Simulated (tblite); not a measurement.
# C3H6Be (BeMe(vinyl)) at GFN1-xTB

What is the electronic atomisation energy of C3H6Be (BeMe(vinyl)) at GFN1-xTB? 

The results are computed with tblite 0.8.0.

15 further runs of the same task are left out: 15 set aside as unsound or not needed.

## (1) The structure to begin with

C3H6Be: 10 atoms, total charge 0, spin state singlet. SMILES: `C=[CH][Be][CH3]`. Geometry: optimised at GFN1-xTB.

Bond lengths: Be1–C2 1.737 Å, Be1–C6 1.711 Å, C6–C7 1.335 Å, C2–H3 1.091 Å, C2–H4 1.091 Å, C2–H5 1.091 Å, C6–H8 1.093 Å, C7–H9 1.083 Å, C7–H10 1.088 Å. Some angles: C2–Be1–C6 178.5°, Be1–C6–C7 128.1°, Be1–C2–H3 114.0°, Be1–C2–H4 114.0°, Be1–C2–H5 113.6°, Be1–C6–H8 119.3°, C7–C6–H8 112.7°, C6–C7–H9 123.0°, C6–C7–H10 122.6°, H3–C2–H4 104.7°.

## (2) The harmonic vibrations at GFN1-xTB

The input, input.xyz:

```xyz
10
BeMe(vinyl)
Be    -0.078324    -0.283288     0.399323
C     -0.095109    -0.340974     2.135575
H     -0.743258     0.404453     2.598731
H      0.881695    -0.182380     2.594898
H     -0.438772    -1.295096     2.538357
C     -0.071162    -0.269239    -1.311606
C      0.206017     0.752106    -2.125805
H     -0.316268    -1.185351    -1.854088
H      0.470659     1.739206    -1.765855
H      0.184502     0.660574    -3.209521
```

The input, script.py:

```python
import json
import numpy as np
from tblite.interface import Calculator
from tblite.interface import symbols_to_numbers
from ase.data import atomic_masses

symbols = list(map(str, np.loadtxt("input.xyz", skiprows=2, usecols=0, dtype=str, ndmin=1)))
numbers = np.array(symbols_to_numbers(symbols))
positions = np.loadtxt("input.xyz", skiprows=2, usecols=(1, 2, 3), ndmin=2) / 0.529177210903

calculator = Calculator("GFN1-xTB", numbers, positions, charge=0, uhf=0)
calculator.set("verbosity", 0)
calculator.set("accuracy", 0.01)
wfn = calculator.singlepoint()
h = 0.005  # bohr
n = positions.size
H, D = np.zeros((n, n)), np.zeros((n, 3))
for a in range(n):
    g, d = [], []
    for sign in (1, -1):
        x = positions.ravel().copy()
        x[a] += sign * h
        calculator.update(x.reshape(-1, 3))
        y = calculator.singlepoint()
        g.append(y.get('gradient').ravel())
        d.append(y.get('dipole'))
    H[a], D[a] = (g[0] - g[1]) / (2 * h), (d[0] - d[1]) / (2 * h)
mass = np.repeat(atomic_masses[numbers], 3)
H = (H + H.T) / 2 / np.sqrt(np.outer(mass, mass))
# project out translations and rotations
com = positions - atomic_masses[numbers] @ positions / atomic_masses[numbers].sum()
T = [np.tile(v, len(numbers)) for v in np.eye(3)] + [np.cross(com, v).ravel() for v in np.eye(3)]
U, sv, _ = np.linalg.svd((np.array(T) * np.sqrt(mass)).T)
Q = U[:, (sv > 1e-3 * sv.max()).sum():]
w, V = np.linalg.eigh(Q.T @ H @ Q)
freq = np.sign(w) * np.sqrt(np.abs(w)) * 5140.487
inten = (((Q @ V).T / np.sqrt(mass)) @ D) ** 2
inten = inten.sum(axis=1) * 974.88
print(f"E = {wfn.get('energy'):.8f} Eh, max gradient {np.abs(wfn.get('gradient')).max():.2e} Eh/bohr")
print("mode   frequency/cm^-1   IR/(km/mol)")
for i, (v, s) in enumerate(zip(freq, inten), 1):
    print(f"{i:4d} {v:14.2f} {s:14.3f}")
zpe = freq[freq > 0].sum() / 2 / 219474.63
print(f"imaginary modes: {(freq < -10).sum()}, zero-point energy {zpe:.6f} Eh = {zpe * 627.5095:.4f} kcal/mol")
out = {k: np.asarray(wfn.get(k)).tolist() for k in ("energy", "gradient", "charges", "dipole", "orbital-energies", "orbital-occupations")}
out.update(symbols=symbols, positions=(positions * 0.529177210903).tolist(), frequencies=freq.tolist(), intensities=inten.tolist(), zpe=zpe)
json.dump(out, open("results.json", "w"))
```

Started as:

```console
$ python script.py
```

The log of the run:

```text
E = -10.26601506 Eh, max gradient 2.31e-05 Eh/bohr
mode   frequency/cm^-1   IR/(km/mol)
   1         -14.79          0.000
   2          90.17          1.993
   3         131.02          8.065
   4         287.50         56.677
   5         397.17         60.384
   6         470.56          4.138
   7         614.33        322.183
   8         618.14        329.860
   9         924.63         19.210
  10         964.67        198.991
  11        1012.82         54.517
  12        1055.97         15.905
  13        1298.39         14.631
  14        1357.97         57.266
  15        1418.08         15.814
  16        1488.26          3.186
  17        1489.17          2.898
  18        1641.04         32.768
  19        3015.87         25.779
  20        3017.07          9.097
  21        3042.56         16.988
  22        3043.72         17.030
  23        3061.67         35.652
  24        3117.17         24.010
imaginary modes: 1, zero-point energy 0.076451 Eh = 47.9735 kcal/mol
```

It took 0.39 s on 1 thread of Intel Xeon at 2.70GHz, shared host.

## (3) The Be atom: a single-point energy at GFN1-xTB

The input, input.xyz:

```xyz
1

Be     0.000000     0.000000     0.000000
```

The input, xtb_job.py:

```python
import json
import numpy as np
from tblite.interface import Calculator
from tblite.interface import symbols_to_numbers

symbols = list(map(str, np.loadtxt("input.xyz", skiprows=2, usecols=0, dtype=str, ndmin=1)))
numbers = np.array(symbols_to_numbers(symbols))
positions = np.loadtxt("input.xyz", skiprows=2, usecols=(1, 2, 3), ndmin=2) / 0.52917721

xtb = Calculator("GFN1-xTB", numbers, positions, charge=0, uhf=0)
xtb.set("verbosity", 0)
xtb.set("accuracy", 0.1)
result = xtb.singlepoint()

print(f"total energy: {result.get('energy'):.8f} Eh")
eps = np.atleast_2d(result.get("orbital-energies")) * 27.211386
occ = np.atleast_2d(result.get("orbital-occupations"))
filled = occ.sum(axis=0) if eps.shape[0] == 1 else occ[0]
homo = np.nonzero(filled > 0.5)[0].max()
print("  MO   occupation   energy/eV")
for i in range(max(0, homo - 4), min(eps.shape[1], homo + 5)):
    print(f"{i + 1:4d} {filled[i]:10.4f} {eps[0, i]:12.4f}")
mu = result.get("dipole") * 2.541746
print(f"dipole: {np.linalg.norm(mu):.4f} D, components " + " ".join(f"{c:.4f}" for c in mu))
q = result.get("charges")
print("Charges:", " ".join(f"{s}{i + 1}={c:+.4f}" for i, (s, c) in enumerate(zip(symbols, q))))
out = {k: np.asarray(result.get(k)).tolist() for k in ("energy", "gradient", "charges", "dipole", "orbital-energies", "orbital-occupations")}
out.update(symbols=symbols, positions=(positions * 0.529177210903).tolist())
json.dump(out, open("results.json", "w"))
```

Run the same way, it converges to -0.70129 Eh (log not shown).

## (4) The C atom: the energy at GFN1-xTB

The input, script.py:

```python
import json
import numpy as np
from ase import Atoms
from ase.units import Bohr
from tblite.ase import TBLite
from ase.units import Hartree
from ase.units import Debye

mol = Atoms(["C"], positions=Bohr * np.array([
    [0.000000, 0.000000, 0.000000],
]))
start = mol.get_positions()

mol.calc = TBLite(
    method="GFN1-xTB",
    charge=0,
    multiplicity=3,
    accuracy=0.1,
    spin_polarization=1.0,
)
print(f"E: {mol.get_potential_energy() / Hartree:.6f} Eh")
print(f"Dipole: {np.linalg.norm(mol.get_dipole_moment()) / Debye:.4f} D")
for a, q in zip(mol, mol.get_charges()):
    print(f"{a.symbol}{a.index + 1} {q:+.4f}")
json.dump(dict(energy=mol.get_potential_energy(), forces=mol.get_forces().tolist(), dipole=mol.get_dipole_moment().tolist(), charges=mol.get_charges().tolist(),
               symbols=mol.get_chemical_symbols(), start=start.tolist(), final=mol.positions.tolist()), open("results.json", "w"))
```

Run the same way, it converges to -1.78467 Eh (log not shown).

## (5) The H atom: a single-point energy at GFN1-xTB

The input, geom.xyz:

```xyz
1

H      0.000000     0.000000     0.000000
```

The input, xtb_job.py:

```python
import json
import numpy as np
from tblite.interface import Calculator
from tblite.interface import symbols_to_numbers

symbols = list(map(str, np.loadtxt("geom.xyz", skiprows=2, usecols=0, dtype=str, ndmin=1)))
numbers = np.array(symbols_to_numbers(symbols))
positions = np.loadtxt("geom.xyz", skiprows=2, usecols=(1, 2, 3), ndmin=2) / 0.5291772

xtb = Calculator("GFN1-xTB", numbers, positions, charge=0, uhf=1)
xtb.set("verbosity", 0)
xtb.set("accuracy", 0.1)
xtb.add("spin-polarization", 1.0)
sp = xtb.singlepoint()

print(f"Total energy: {sp.get('energy') * 2625.4996:.8f} kJ/mol")
eps = np.atleast_2d(sp.get("orbital-energies")) * 27.211386
occ = np.atleast_2d(sp.get("orbital-occupations"))
filled = occ.sum(axis=0) if eps.shape[0] == 1 else occ[0]
homo = np.nonzero(filled > 0.5)[0].max()
print("  MO   occupation   energy/eV")
for i in range(max(0, homo - 4), min(eps.shape[1], homo + 5)):
    print(f"{i + 1:4d} {filled[i]:10.4f} {eps[0, i]:12.4f}")
mu = sp.get("dipole") * 2.541746
print(f"|mu|: {np.linalg.norm(mu):.4f} D, components " + " ".join(f"{c:.4f}" for c in mu))
q = sp.get("charges")
print("Charges:", " ".join(f"{s}{i + 1}={c:+.4f}" for i, (s, c) in enumerate(zip(symbols, q))))
out = {k: np.asarray(sp.get(k)).tolist() for k in ("energy", "gradient", "charges", "dipole", "orbital-energies", "orbital-occupations")}
out.update(symbols=symbols, positions=(positions * 0.529177210903).tolist())
json.dump(out, open("results.json", "w"))
```

Run the same way, it converges to -0.43724 Eh (log not shown).

## (6) Results

At GFN1-xTB:

| quantity | value |
| --- | --- |
| molecule: total energy | -10.26602 Eh |
| molecule: dipole moment | 0.12 D |
| molecule: HOMO energy | -11.36 eV |
| molecule: LUMO energy | -7.18 eV |
| molecule: HOMO–LUMO gap | 4.18 eV |
| molecule: largest force on an atom | 0.001 eV/Å |
| molecule: lowest harmonic wavenumber | 15i cm⁻¹ (imaginary) |
| molecule: highest harmonic wavenumber | 3117 cm⁻¹ |
| Be atom: total energy | -0.70129 Eh |
| Be atom: dipole moment | 0.00 D |
| Be atom: HOMO energy | -9.54 eV |
| Be atom: LUMO energy | -5.81 eV |
| Be atom: HOMO–LUMO gap | 3.73 eV |
| Be atom: largest force on an atom | 0.000 eV/Å |
| C atom: total energy | -1.78467 Eh |
| C atom: dipole moment | 0.00 D |
| C atom: largest force on an atom | 0.000 eV/Å |
| H atom: total energy | -0.43724 Eh |
| H atom: dipole moment | 0.00 D |
| H atom: HOMO energy (as the program lists it) | -12.87 eV |
| H atom: largest force on an atom | 0.000 eV/Å |
| electronic atomisation energy | 43.192 eV |

In words: Taking the molecule apart into free atoms costs 43.19 eV (4167 kJ/mol), before zero-point energy and without spin-orbit coupling. Tight-binding and semi-empirical models aren't fitted to free atoms, so this value can be far from the true one. 1 mode is imaginary (lowest 15i cm⁻¹); so small a value may be numerical noise or a very soft motion. Mulliken charges (molecule) run from -0.33 on C2 to +0.42 on Be1.
